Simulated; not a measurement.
This script makes vertical energies of changing the electron count of C₂H₈BN, SMILES CB(C)N with the program's Python interface.

Script `c2h8bn.py`:
```python
'''Removing and adding an electron on C2H8BN at fixed geometry.'''

import dft as az


def total_energy(molecule, charge=0, unpaired=0):
    calc = molecule.calculation().basis(gaussian='def2-SVPD').functional('R2SCAN0')
    if charge:
        calc = calc.charge(charge)
    if unpaired:
        calc = calc.spin('collinear', total=unpaired)
    report = calc.run(threads=1).report
    if report['published_state_doubts']:
        print('  doubts:', report['published_state_doubts'])
    return report['free_energy_ev']

geometry_ang = [
    ('C', [-0.6913, 1.0716, -0.5915]),
    ('B', [0.0374, -0.1861, -0.1131]),
    ('C', [1.0462, -0.0589, 1.0719]),
    ('N', [-0.1081, -1.5254, -0.7857]),
    ('H', [-1.4177, 0.8657, -1.4629]),
    ('H', [-1.3373, 1.5422, 0.2358]),
    ('H', [0.0183, 1.8829, -0.9347]),
    ('H', [0.5928, 0.3159, 1.9883]),
    ('H', [1.5405, -1.0325, 1.3373]),
    ('H', [1.8793, 0.6615, 0.8358]),
    ('H', [-0.9166, -1.4275, -1.5056]),
    ('H', [-0.5665, -2.1646, -0.0418]),
]
geometry = az.Crystal.molecule()
for symbol, xyz in geometry_ang:
    geometry = geometry.atom(symbol, xyz)

# total-energy differences at one geometry
parent = total_energy(geometry, 0, 0)
cation = total_energy(geometry, 1, 1)
print(f'E(N)   = {parent:.5f} eV')
print(f'E(N-1) = {cation:.5f} eV  (1 unpaired)')
print(f'vertical ionisation energy {cation - parent:.3f} eV')
anion = total_energy(geometry, -1, 1)
print(f'E(N+1) = {anion:.5f} eV  (1 unpaired)')
print(f'vertical electron affinity {parent - anion:.3f} eV' + ('' if anion < parent else ' (unbound in this basis)'))
print(f'fundamental gap IP - EA = {cation + anion - 2 * parent:.3f} eV')
```

What does it cost to change the electron count at this fixed geometry?

At this unrelaxed geometry removing an electron costs 10.04 eV and an added one is unbound in this basis (by 1.23 eV).

What the script printed:

`python c2h8bn.py` gives:
```text
E(N)   = -4365.64033 eV
E(N-1) = -4355.59680 eV  (1 unpaired)
vertical ionisation energy 10.044 eV
E(N+1) = -4364.41351 eV  (1 unpaired)
vertical electron affinity -1.227 eV (unbound in this basis)
fundamental gap IP - EA = 11.270 eV
```

Caveats:
- Total energies depend on the basis set; only differences at equal settings carry meaning.
- The geometry is a force-field or estimated start, not a minimum of this method, and the basis set is short of its limit. All parts are taken at fixed geometry, without zero-point energy. At an unrelaxed start these energies can be a whole eV from those at the minimum, and a small affinity can change sign.
- A negative electron affinity means that the anion is unbound here; its size hangs on the basis and tends to about zero as the basis grows, and so does its part in any gap built on it.
- Run time: 34 s on 1 thread of Intel(R) Xeon(R) Platinum 8375C CPU @ 2.90GHz (Ice Lake) (shared host), peak memory 0.46 GiB.
